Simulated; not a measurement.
# Ca3BiPt2: one candidate structure, part 2 of 3

Where does Ca3BiPt2 go from the start given, LaAl3Pd2 type (P6/mmm, No. 191)?

DFT PBE, scalar-relativistic, plane waves, PAW.

### 3 The relaxation

input.yaml reads:

```yaml
crystal:
  lattice:
    - [6.0331737717, 0.0, 0.0]
    - [-3.0165868858, 5.2248817518, 0.0]
    - [0.0, 0.0, 4.6295474128]
  atoms:
    - { symbol: Ca, position: [0.5, 0.0, 0.5] }
    - { symbol: Ca, position: [0.5, 0.5, 0.5] }
    - { symbol: Ca, position: [0.0, 0.5, 0.5] }
    - { symbol: Bi, position: [0.0, 0.0, 0.0] }
    - { symbol: Pt, position: [0.3333333333, 0.6666666667, 0.0] }
    - { symbol: Pt, position: [0.6666666667, 0.3333333333, 0.0] }
basis:
  ecutwfc: 420
kpoints:
  mp_grid: { grid: [6, 6, 8] }
hamiltonian:
  xc: pbe
scf:
  occupations: { method: gaussian, width: 0.1 }
output:
  forces: true
  stress: true
  eigenvalues: true
relax:
  adjacent_minimum: "off"
  f_tol: 0.01
  max_steps: 80
  cell: { stress_tol: 0.05 }
```

Command:

```sh
> dft run input.yaml --threads 1 --pin off --max-ram 2560MiB --backend cpu --events-out ev --progress --plain --runs-dir out
```

Log:

```text
Warning: RAYON_NUM_THREADS=1 ignored (pool sized by the plan → 1); use --threads N
Engine: dft, aarch64-unknown-linux-gnu
Pseudopotentials: kind: paw
Pseudopotential: Ca, paw, valence charge 10, recommended cutoff 420 eV (normal), Ca.paw
Pseudopotential: Bi, paw, valence charge 15, recommended cutoff 420 eV (normal), Bi.paw
Pseudopotential: Pt, paw, valence charge 18, recommended cutoff 420 eV (normal), Pt.paw
Functional definition: PBE
  parameter kappa = 0.804
  parameter beta = 0.06672455060314922
  exchange = pbe_x(kappa = kappa, mu = beta*pi^2/3)
  correlation = pbe_c(beta = beta)
Crystal: 6 atoms, lattice volume = 145.935 Å³
Basis set: ecut = 420 eV, 2853 PW (Γ), exchange–correlation on 90×90×64 points (8 copies of the dense FFT grid, shifted against one another)
Bands: 49, of which v1, the nominal top of the filled ones, is band 41 counted from 1 (40 counted from 0)
Symmetry: 24 space group operations
Space group: P6/mmm (ITA 191), of the structure as read, at distance tolerance 5.3e-5 Å
k-points: 35 of 288
Non-local potential: Ca, projectors of the file, l = 0: 3, l = 1: 2, l = 2: 2
Non-local potential: Bi, projectors of the file, l = 0: 2, l = 1: 2, l = 2: 2, l = 3: 2
Non-local potential: Pt, projectors of the file, l = 0: 3, l = 1: 2, l = 2: 2, l = 3: 1
PAW form: soft (Blöchl's): semilocal exchange-correlation on the pseudo side does not see the compensation charge
PAW one-centre angular grid: Ca, 110 points (default); XC on 64 Gauss nodes
PAW one-centre angular grid: Bi, 590 points (default); XC on 64 Gauss nodes
PAW one-centre angular grid: Pt, 590 points (default); XC on 64 Gauss nodes
Initial density: superposition of atomic densities (neutral atoms: chi_scale 0, normalization atom), corrected by the library's trained network
Initial wavefunctions: pseudopotential atomic-orbital guess
Functional: x = pbe(κ = 0.804, μ = 0.2195149727645171), c = pbe(β = 0.06672455060314922)
SCF iter   1: F=—  HF=-42894.492289 eV  |F-HF|=—  |Δ(HF+E_count)|=         —  Δρ=3.79e-3  dr2=5.01e-2  ethr=1.77e-3  ⟨swp⟩=10.0  Hψ=7850  notcnv=0
preconditioner: auto → Kerker (q_TF=auto, 2.473 Å⁻¹)  [metal: Δε(μ)=0.011 eV  Ē_g=14.071 eV  σ=0.100 eV  W_gap=0.06  n_scr=32 (ndim 8)  ℏωp=23.6 eV  f_vac=0.000  D(μ)=3.53/eV (n_scr^D=26)]
SCF iter   2: F=—  HF=-42894.488351 eV  |F-HF|=—  |Δ(HF+E_count)|=   3.94e-3  Δρ=2.48e-3  dr2=2.44e-2  ethr=6.19e-5  ⟨swp⟩=1.2  Hψ=2007  notcnv=0
SCF iter   3: F=—  HF=-42894.484420 eV  |F-HF|=—  |Δ(HF+E_count)|=   3.93e-3  Δρ=2.07e-3  dr2=1.02e-2  ethr=3.01e-5  ⟨swp⟩=2.0  Hψ=2143  notcnv=0
SCF iter   4: F=—  HF=-42894.482770 eV  |F-HF|=—  |Δ(HF+E_count)|=   1.65e-3  Δρ=6.24e-4  dr2=8.90e-4  ethr=1.26e-5  ⟨swp⟩=2.0  Hψ=1922  notcnv=0
SCF iter   5: F=—  HF=-42894.482613 eV  |F-HF|=—  |Δ(HF+E_count)|=   1.57e-4  Δρ=2.72e-4  dr2=2.58e-4  ethr=1.10e-6  ⟨swp⟩=2.0  Hψ=2116  notcnv=0
SCF iter   6: F=—  HF=-42894.482576 eV  |F-HF|=—  |Δ(HF+E_count)|=   3.73e-5  Δρ=7.53e-5  dr2=2.31e-5  ethr=3.19e-7  ⟨swp⟩=2.0  Hψ=1878  notcnv=0
SCF iter   7: F=—  HF=-42894.482501 eV  |F-HF|=—  |Δ(HF+E_count)|=   7.50e-5  Δρ=2.92e-5  dr2=3.02e-6  ethr=2.85e-8  ⟨swp⟩=2.3  Hψ=2485  notcnv=0  defer=2
SCF iter   8: F=—  HF=-42894.482501 eV  |F-HF|=—  |Δ(HF+E_count)|=   2.01e-7  Δρ=8.41e-6  dr2=2.45e-7  ethr=3.73e-9  ⟨swp⟩=2.0  Hψ=2060  notcnv=0  defer=2
SCF iter   9: F=-42894.482501 eV  HF=-42894.482501 eV  |F-HF|=2.01e-8  |Δ(HF+E_count)|=   8.93e-9  Δρ=2.58e-6  dr2=2.40e-8  ethr=1.23e-10  ⟨swp⟩=9.4  Hψ=6643  notcnv=0
SCF 1 converged in 9 iterations: F = -42894.482501 eV  dr2 = 2.40e-8
relax step   1: F+E_penalty+E_count = -42894.48250057 eV  Δ(F+E_penalty+E_count) = +0.000e0 eV  max|allowed force component| = 5.551e-17 eV/Å  Δτ_max = 0.0000 Å  P = +3.847 GPa  Ω = 145.935 Å³  (9 SCF iters, dr2 threshold 1.00e-7 eV, accepted)
Crystal: 6 atoms, lattice volume = 155.300 Å³
Basis set: ecut = 420 eV, 3015 PW (Γ), exchange–correlation on 90×90×64 points (8 copies of the dense FFT grid, shifted against one another)
Initial density: handed on by an earlier stage of this run
Initial wavefunctions: those handed on with the density
iter 1 solved again at ethr=9.27e-4 eV; its pass at ethr=3.10e-3 eV (dr2=7.51e-1 eV) is discarded
SCF iter   1: F=—  HF=-42895.314949 eV  |F-HF|=—  |Δ(HF+E_count)|=         —  Δρ=1.48e-2  dr2=7.58e-1  ethr=9.27e-4  ⟨swp⟩=1.0  Hψ=9545  notcnv=0
preconditioner: auto → Kerker (q_TF=auto, 2.448 Å⁻¹)  [metal: Δε(μ)=0.043 eV  Ē_g=14.161 eV  σ=0.100 eV  W_gap=0.23  n_scr=44 (ndim 8)  ℏωp=22.9 eV  f_vac=0.000  D(μ)=2.22/eV (n_scr^D=8)]
SCF iter   2: F=—  HF=-42895.188991 eV  |F-HF|=—  |Δ(HF+E_count)|=   1.26e-1  Δρ=5.19e-3  dr2=6.73e-2  ethr=9.27e-4  ⟨swp⟩=2.0  Hψ=2474  notcnv=0
SCF iter   3: F=—  HF=-42895.176931 eV  |F-HF|=—  |Δ(HF+E_count)|=   1.21e-2  Δρ=2.84e-3  dr2=2.73e-2  ethr=8.31e-5  ⟨swp⟩=1.0  Hψ=1988  notcnv=0  defer=1
SCF iter   4: F=—  HF=-42895.168804 eV  |F-HF|=—  |Δ(HF+E_count)|=   8.13e-3  Δρ=5.57e-4  dr2=1.12e-3  ethr=3.37e-5  ⟨swp⟩=2.0  Hψ=2141  notcnv=0  defer=1
SCF iter   5: F=—  HF=-42895.168524 eV  |F-HF|=—  |Δ(HF+E_count)|=   2.80e-4  Δρ=2.62e-4  dr2=1.13e-4  ethr=1.38e-6  ⟨swp⟩=2.0  Hψ=2149  notcnv=0  defer=1
SCF iter   6: F=—  HF=-42895.168496 eV  |F-HF|=—  |Δ(HF+E_count)|=   2.79e-5  Δρ=6.73e-5  dr2=1.06e-5  ethr=1.39e-7  ⟨swp⟩=2.0  Hψ=2967  notcnv=0  defer=9
SCF iter   7: F=—  HF=-42895.168495 eV  |F-HF|=—  |Δ(HF+E_count)|=   6.31e-7  Δρ=1.87e-5  dr2=6.57e-7  ethr=1.31e-8  ⟨swp⟩=2.0  Hψ=2052  notcnv=0  defer=10
SCF iter   8: F=-42895.168495 eV  HF=-42895.168495 eV  |F-HF|=2.05e-8  |Δ(HF+E_count)|=   2.81e-8  Δρ=3.98e-6  dr2=4.17e-8  ethr=7.41e-10  ⟨swp⟩=9.9  Hψ=6912  notcnv=0
SCF 2 converged in 8 iterations: F = -42895.168495 eV  dr2 = 4.17e-8
relax step   2: F+E_penalty+E_count = -42895.16849534 eV  Δ(F+E_penalty+E_count) = -6.860e-1 eV  max|allowed force component| = 1.850e-17 eV/Å  Δτ_max = 0.0000 Å  P = +1.759 GPa  Ω = 155.300 Å³  energy of the carried Pulay correction = -1.329e-3 eV  (8 SCF iters, dr2 threshold 6.00e-7 eV, accepted)
Crystal: 6 atoms, lattice volume = 158.872 Å³
Basis set: ecut = 420 eV, 3039 PW (Γ), exchange–correlation on 90×90×64 points (8 copies of the dense FFT grid, shifted against one another)
iter 1 solved again at ethr=1.79e-4 eV; its pass at ethr=3.10e-3 eV (dr2=1.45e-1 eV) is discarded
SCF iter   1: F=—  HF=-42895.643068 eV  |F-HF|=—  |Δ(HF+E_count)|=         —  Δρ=7.37e-3  dr2=1.48e-1  ethr=1.79e-4  ⟨swp⟩=1.0  Hψ=9440  notcnv=0
preconditioner: auto → Kerker (q_TF=auto, 2.439 Å⁻¹)  [metal: Δε(μ)=0.001 eV  Ē_g=14.185 eV  σ=0.100 eV  W_gap=0.01  n_scr=44 (ndim 8)  ℏωp=22.6 eV  f_vac=0.000  D(μ)=4.51/eV (n_scr^D=32)]
SCF iter   2: F=—  HF=-42895.620565 eV  |F-HF|=—  |Δ(HF+E_count)|=   2.25e-2  Δρ=3.01e-3  dr2=1.35e-2  ethr=1.79e-4  ⟨swp⟩=2.0  Hψ=2129  notcnv=0
SCF iter   3: F=—  HF=-42895.619171 eV  |F-HF|=—  |Δ(HF+E_count)|=   1.39e-3  Δρ=1.51e-3  dr2=4.02e-3  ethr=1.67e-5  ⟨swp⟩=1.1  Hψ=1718  notcnv=0
SCF iter   4: F=—  HF=-42895.618953 eV  |F-HF|=—  |Δ(HF+E_count)|=   2.19e-4  Δρ=2.31e-4  dr2=8.96e-5  ethr=4.97e-6  ⟨swp⟩=2.0  Hψ=2227  notcnv=0
SCF iter   5: F=—  HF=-42895.618965 eV  |F-HF|=—  |Δ(HF+E_count)|=   1.22e-5  Δρ=8.07e-5  dr2=1.42e-5  ethr=1.11e-7  ⟨swp⟩=2.2  Hψ=2628  notcnv=0
SCF iter   6: F=—  HF=-42895.618965 eV  |F-HF|=—  |Δ(HF+E_count)|=   1.37e-7  Δρ=1.72e-5  dr2=6.34e-7  ethr=1.76e-8  ⟨swp⟩=2.0  Hψ=2234  notcnv=0
SCF iter   7: F=-42895.618965 eV  HF=-42895.618965 eV  |F-HF|=5.93e-8  |Δ(HF+E_count)|=   1.01e-7  Δρ=6.50e-6  dr2=1.01e-7  ethr=7.41e-10  ⟨swp⟩=7.0  Hψ=7320  notcnv=0
SCF 3 converged in 7 iterations: F = -42895.618965 eV  dr2 = 1.01e-7
relax step   3: F+E_penalty+E_count = -42895.61896476 eV  Δ(F+E_penalty+E_count) = -4.505e-1 eV  max|allowed force component| = 2.274e-17 eV/Å  Δτ_max = 0.0000 Å  P = +2.128 GPa  Ω = 158.872 Å³  energy of the carried Pulay correction = -1.766e-3 eV  (7 SCF iters, dr2 threshold 6.00e-7 eV, accepted)
[... from here on, the SCF cycles and remarks between the steps are left out ...]
relax step   4: F+E_penalty+E_count = -42896.03128832 eV  Δ(F+E_penalty+E_count) = -4.123e-1 eV  max|allowed force component| = 2.313e-18 eV/Å  Δτ_max = 0.0000 Å  P = +0.553 GPa  Ω = 166.672 Å³  energy of the carried Pulay correction = -2.769e-3 eV  (8 SCF iters, dr2 threshold 6.00e-7 eV, accepted)
relax step   5: F+E_penalty+E_count = -42896.38855084 eV  Δ(F+E_penalty+E_count) = -3.573e-1 eV  max|allowed force component| = 2.891e-18 eV/Å  Δτ_max = 0.0000 Å  P = +0.285 GPa  Ω = 168.880 Å³  energy of the carried Pulay correction = -2.989e-3 eV  (7 SCF iters, dr2 threshold 6.00e-7 eV, accepted)
relax step   6: F+E_penalty+E_count = -42896.40815138 eV  Δ(F+E_penalty+E_count) = -1.960e-2 eV  max|allowed force component| = 1.070e-17 eV/Å  Δτ_max = 0.0000 Å  P = -0.020 GPa  Ω = 169.833 Å³  energy of the carried Pulay correction = -3.076e-3 eV  (7 SCF iters, dr2 threshold 6.00e-7 eV, accepted)
relax step   7: F+E_penalty+E_count = -42896.41709035 eV  Δ(F+E_penalty+E_count) = -8.939e-3 eV  max|allowed force component| = 1.156e-18 eV/Å  Δτ_max = 0.0000 Å  P = +0.008 GPa  Ω = 169.775 Å³  energy of the carried Pulay correction = -3.082e-3 eV  (6 SCF iters, dr2 threshold 6.00e-7 eV, accepted)
relax step   8: F+E_penalty+E_count = -42896.56753846 eV  Δ(F+E_penalty+E_count) = -1.504e-1 eV  max|allowed force component| = 3.469e-18 eV/Å  Δτ_max = 0.0000 Å  P = +1.547 GPa  Ω = 169.775 Å³  stress off target by 2.28e0 GPa  SCF on the basis re-selected at this cell (its energy is not comparable with the rows above)  (9 SCF iters)
relax step   9: F+E_penalty+E_count = -42896.62532894 eV  Δ(F+E_penalty+E_count) = -5.779e-2 eV  max|allowed force component| = 5.204e-18 eV/Å  Δτ_max = 0.0000 Å  P = +0.815 GPa  Ω = 173.616 Å³  energy of the carried Pulay correction = -5.108e-4 eV  (7 SCF iters, dr2 threshold 6.00e-7 eV, accepted)
relax step  10: F+E_penalty+E_count = -42896.64302379 eV  Δ(F+E_penalty+E_count) = -1.769e-2 eV  max|allowed force component| = 8.095e-18 eV/Å  Δτ_max = 0.0000 Å  P = -0.079 GPa  Ω = 178.099 Å³  energy of the carried Pulay correction = -1.205e-3 eV  (7 SCF iters, dr2 threshold 6.00e-7 eV, accepted)
relax step  11: F+E_penalty+E_count = -42896.64328145 eV  Δ(F+E_penalty+E_count) = -2.577e-4 eV  max|allowed force component| = 4.626e-18 eV/Å  Δτ_max = 0.0000 Å  P = +0.025 GPa  Ω = 177.837 Å³  energy of the carried Pulay correction = -1.158e-3 eV  (5 SCF iters, dr2 threshold 9.91e-8 eV, accepted)
relax step  12: F+E_penalty+E_count = -42896.64328827 eV  Δ(F+E_penalty+E_count) = -6.815e-6 eV  max|allowed force component| = 2.313e-18 eV/Å  Δτ_max = 0.0000 Å  P = +0.001 GPa  Ω = 177.903 Å³  energy of the carried Pulay correction = -1.170e-3 eV  (5 SCF iters, dr2 threshold 8.48e-9 eV, accepted)
Basis set: ecut = 420 eV, 3517 PW (Γ), exchange–correlation on 100×100×50 points (8 copies of the dense FFT grid, shifted against one another)
iter 1 solved again at ethr=2.34e-6 eV; its pass at ethr=3.10e-3 eV (dr2=1.90e-3 eV) is discarded
SCF iter   1: F=—  HF=-42896.643301 eV  |F-HF|=—  |Δ(HF+E_count)|=         —  Δρ=1.99e-4  dr2=2.76e-6  ethr=2.34e-6  ⟨swp⟩=2.7  Hψ=11588  notcnv=0
eigensolver tolerance schedule: the retry pair's looser diagonalisation over-reported the residual by 686.45 of it (diagonalisation noise at 1.08 of the residual, at the tolerance the schedule requests for it); recorded, not acted on — ethr = c·dr2/N_el stays at c = 1.0e-1
preconditioner: auto → Kerker (q_TF=auto, 2.393 Å⁻¹)  [metal: Δε(μ)=0.069 eV  Ē_g=5.125 eV  σ=0.100 eV  W_gap=0.36  n_scr=44 (ndim 8)  ℏωp=15.5 eV  f_vac=0.000  D(μ)=1.25/eV (n_scr^D=6)]
SCF iter   2: F=—  HF=-42896.643953 eV  |F-HF|=—  |Δ(HF+E_count)|=   6.51e-4  Δρ=1.01e-4  dr2=6.94e-7  ethr=3.40e-9  ⟨swp⟩=2.3  Hψ=3139  notcnv=0
SCF iter   3: F=—  HF=-42896.644162 eV  |F-HF|=—  |Δ(HF+E_count)|=   2.09e-4  Δρ=2.68e-6  dr2=5.04e-9  ethr=8.57e-10  ⟨swp⟩=2.0  Hψ=3137  notcnv=0
SCF iter   4: F=—  HF=-42896.644162 eV  |F-HF|=—  |Δ(HF+E_count)|=   7.97e-8  Δρ=7.58e-7  dr2=1.67e-9  ethr=6.22e-12  ⟨swp⟩=2.4  Hψ=2744  notcnv=0
SCF iter   5: F=—  HF=-42896.644162 eV  |F-HF|=—  |Δ(HF+E_count)|=  2.18e-10  Δρ=2.61e-7  dr2=3.51e-10  ethr=2.06e-12  ⟨swp⟩=2.0  Hψ=2117  notcnv=0
SCF iter   6: F=-42896.644162 eV  HF=-42896.644162 eV  |F-HF|=7.28e-12  |Δ(HF+E_count)|=  5.09e-11  Δρ=1.01e-7  dr2=3.40e-11  ethr=1.00e-12  ⟨swp⟩=5.3  Hψ=7064  notcnv=0
SCF 13 converged in 6 iterations: F = -42896.644162 eV  dr2 = 3.40e-11
relax step  13: F+E_penalty+E_count = -42896.64416160 eV  Δ(F+E_penalty+E_count) = -8.733e-4 eV  max|allowed force component| = 3.469e-18 eV/Å  Δτ_max = 0.0000 Å  P = -0.009 GPa  Ω = 177.903 Å³  stress off target by 1.00e-2 GPa  SCF on the basis re-selected at this cell (its energy is not comparable with the rows above)  (6 SCF iters)
basis re-selected at this cell: Δ(F+E_penalty+E_count) = -8.733e-4 eV, ΔP = -0.010 GPa vs the last step (what re-selecting the basis moved, of the pressure what is left beyond the Pulay correction that the steps carried, after the strain that the cell walked since its last selection, with what the two solves' SCF thresholds leave and, on support functions, any second-order correction that the steps lacked; it is no measure of the basis error at this ecutwfc). The dense FFT grid was sized anew with the basis: this SCF ran on 50×50×25 points, the steps before it on 50×50×27, so part of this shift can come from that change (see relax.cell in the input reference). This SCF's stress stands 1.00e-2 GPa from its target on what of the cell is left free (relax.cell.stress_tol is 5.00e-2 GPa) and its largest allowed force component is 3.47e-18 eV/Å (relax.f_tol is 1.00e-2 eV/Å): within both
SCF converged after 6 iterations
Free energy (F): -42896.644162 eV
Harris-Foulkes:  -42896.644162 eV  (|F-HF|=7.28e-12)
Internal energy: -42896.637900 eV  (E = F + TS)
E sigma→0 (E₀):  -42896.641031 eV
Entropy (-TS):   -0.006262 eV (-1.044 meV/atom)
Fermi energy:    8.665046 eV
--- Per-component energies (eV) ---
  E_band       = -1243.099279
  E_kinetic    = 2422.690527
  E_local      = -9663.205824  (includes V_loc(G=0)·N_el)
  E_nonlocal   = 1153.364761
  E_hartree    = 3587.091528
  E_xc         = -1087.516683
  E_vxc        = -1264.305049  (∫ρ·V_xc dr)
  E_paw        = -32150.344172  (= ΣΔE_a)
  E_vpaw       = -1065.826497  (= ΣTr[D̂ρ^β])
  E_aug_tail   = -0.000056  (compensation charges beyond the density's cutoff)
  E_ewald      = -7158.717981
  E_smearing   = -0.006262  (= −TS)
  E_closure    = 0.000000  (closes the sum)
  Σ components = -42896.644162   (vs F -42896.644162, Δ=0.00e0)
--- Forces (eV/Å), atoms counted from 1 ---
  atom   1  Ca     0.00000000     0.00000000     0.00000000
  atom   2  Ca     0.00000000     0.00000000     0.00000000
  atom   3  Ca     0.00000000    -0.00000000     0.00000000
  atom   4  Bi    -0.00000000     0.00000000     0.00000000
  atom   5  Pt     0.00000000     0.00000000     0.00000000
  atom   6  Pt    -0.00000000    -0.00000000     0.00000000
  max |Σ_I F_I| component: 1.47e-29 eV/Å
--- Stress (GPa, compression-positive) ---
       -0.010016      -0.000000       0.000000
       -0.000000      -0.010016       0.000000
        0.000000       0.000000      -0.007874
  P = ⅓ Tr σ = -0.0093 GPa (-0.093 kbar)
--- Band table (eV; the first three rows and the last of 35) ---
  k-point 0: bands = ["-88.6158", "-88.6158", "-42.9584", "-42.9582", "-42.8572", "-42.8572", "-42.8561", "-42.8561", "-31.8836", "-31.8659", "-31.8659", "-13.4757", "-13.4284", "-13.4284", "-13.4282", "-13.4282", "-13.0640", "-13.0114", "-13.0114", "-12.9340", "-12.8532", "-12.8532", "-12.8359", "-12.8331", "-12.8331", "-1.4746", "3.7971", "5.3842", "5.4338", "6.1135", "6.1135", "6.1508", "6.1508", "6.1567", "6.1567", "6.7017", "6.7017", "7.0945", "7.8378", "7.8378", "8.3597", "8.3597", "10.9589", "11.6207", "11.7297", "12.0897", "12.0897", "12.7065", "12.8068"]
  k-point 1: bands = ["-88.6158", "-88.6158", "-42.9596", "-42.9593", "-42.8570", "-42.8570", "-42.8560", "-42.8560", "-31.8816", "-31.8649", "-31.8649", "-13.4644", "-13.4317", "-13.4317", "-13.4281", "-13.4281", "-13.0555", "-13.0097", "-13.0097", "-12.9323", "-12.8603", "-12.8533", "-12.8533", "-12.8515", "-12.8515", "-1.3669", "4.0472", "5.5513", "5.5619", "6.0752", "6.0752", "6.1820", "6.1820", "6.2750", "6.2750", "6.4890", "6.4890", "6.9972", "7.8986", "7.8986", "8.7098", "8.7098", "9.9226", "11.5903", "11.8373", "12.1572", "12.1572", "12.5039", "12.7204"]
  k-point 2: bands = ["-88.6158", "-88.6158", "-42.9624", "-42.9620", "-42.8567", "-42.8567", "-42.8558", "-42.8558", "-31.8766", "-31.8625", "-31.8625", "-13.4401", "-13.4401", "-13.4372", "-13.4275", "-13.4275", "-13.0350", "-13.0057", "-13.0057", "-12.9281", "-12.9187", "-12.8954", "-12.8954", "-12.8536", "-12.8536", "-1.0785", "4.7655", "5.8585", "6.0405", "6.0658", "6.0658", "6.0975", "6.0975", "6.3722", "6.3722", "6.3758", "6.3758", "6.7978", "8.0849", "8.0849", "8.2138", "9.5012", "9.5012", "11.3671", "11.4646", "12.0658", "12.0789", "12.0789", "12.2134"]
  k-point 34: bands = ["-88.6157", "-88.6157", "-42.9661", "-42.9661", "-42.8562", "-42.8558", "-42.8558", "-42.8554", "-31.8643", "-31.8643", "-31.8590", "-13.4511", "-13.4511", "-13.4264", "-13.4264", "-13.3985", "-12.9846", "-12.9785", "-12.9785", "-12.9708", "-12.9708", "-12.9572", "-12.9213", "-12.9213", "-12.8715", "-0.5703", "5.7408", "5.9569", "5.9569", "6.0790", "6.0790", "6.2244", "6.3277", "6.4290", "6.4290", "6.6213", "6.6351", "7.3808", "7.3808", "8.8026", "8.8026", "8.8553", "8.8553", "10.1012", "11.1448", "11.1448", "11.5197", "11.7719", "11.7719"]
--- Relaxed structure (11 steps of the walk, 11 accepted, 2 SCFs on fresh bases) ---
  F+E_penalty+E_count = -42896.64416160 eV   max|allowed force component| = 3.469e-18 eV/Å   (the final SCF, on the basis selected at the relaxed cell)
  cell:  # Å, volume = 177.9030 Å³
    - [7.4352284580980355, -3.557590097886402e-11, 0.0]
    - [-3.7176142290182077, 6.4390967276716875, 0.0]
    - [0.0, 0.0, 3.7158988976318095]
  atoms:
    - { symbol: Ca, position: [0.5, 0.0, 0.4999999999999999] }
    - { symbol: Ca, position: [0.5, 0.5, 0.4999999999999999] }
    - { symbol: Ca, position: [-2.7755575615628914e-17, 0.5, 0.4999999999999999] }
    - { symbol: Bi, position: [2.080107860840697e-34, 1.707848837840104e-34, 0.0] }
    - { symbol: Pt, position: [0.33333333333333326, 0.6666666666666667, 0.0] }
    - { symbol: Pt, position: [0.6666666666666667, 0.33333333333333337, 0.0] }
```

Run time: 3.3 min. Hardware: 1 thread of Arm Neoverse V2, shared host; peak memory 0.55 GiB.

Relaxation path:

```
step  energy from step 1 (eV/cell)  largest force component (eV/Å)  pressure (GPa)  volume (Å³)
   1                        0.0000                          0.0000            3.85       145.94
   2                       -0.6860                          0.0000            1.76       155.30
   3                       -1.1365                          0.0000            2.13       158.87
   4                       -1.5488                          0.0000            0.55       166.67
   5                       -1.9060                          0.0000            0.29       168.88
   6                       -1.9257                          0.0000           -0.02       169.83
   7                       -1.9346                          0.0000            0.01       169.78
   8                       -2.0850                          0.0000            1.55       169.78
   9                       -2.1428                          0.0000            0.81       173.62
  10                       -2.1605                          0.0000           -0.08       178.10
  11                       -2.1608                          0.0000            0.03       177.84
  12                       -2.1608                          0.0000            0.00       177.90
  13                       -2.1617                          0.0000           -0.01       177.90
```

Step 1 is the start. Steps 8, 13 each repeat the geometry before them on a plane-wave basis chosen anew, so the energy can jump there without any move.

|  | before | after | change |
| --- | --- | --- | --- |
| a (Å) | 6.033 | 7.435 | +23.2 % |
| b (Å) | 6.033 | 7.435 | +23.2 % |
| c (Å) | 4.630 | 3.716 | -19.7 % |
| volume (Å³/atom) | 24.32 | 29.65 | +21.9 % |
| shortest distance (Å) | 2.897 | 2.839 | -2.0 % |
| space group (0.01 Å) | P6/mmm | P6/mmm | same |

The run keeps the 24 symmetry operations of the start, so it could not have lowered the symmetry.

[end of part 2 of 3]
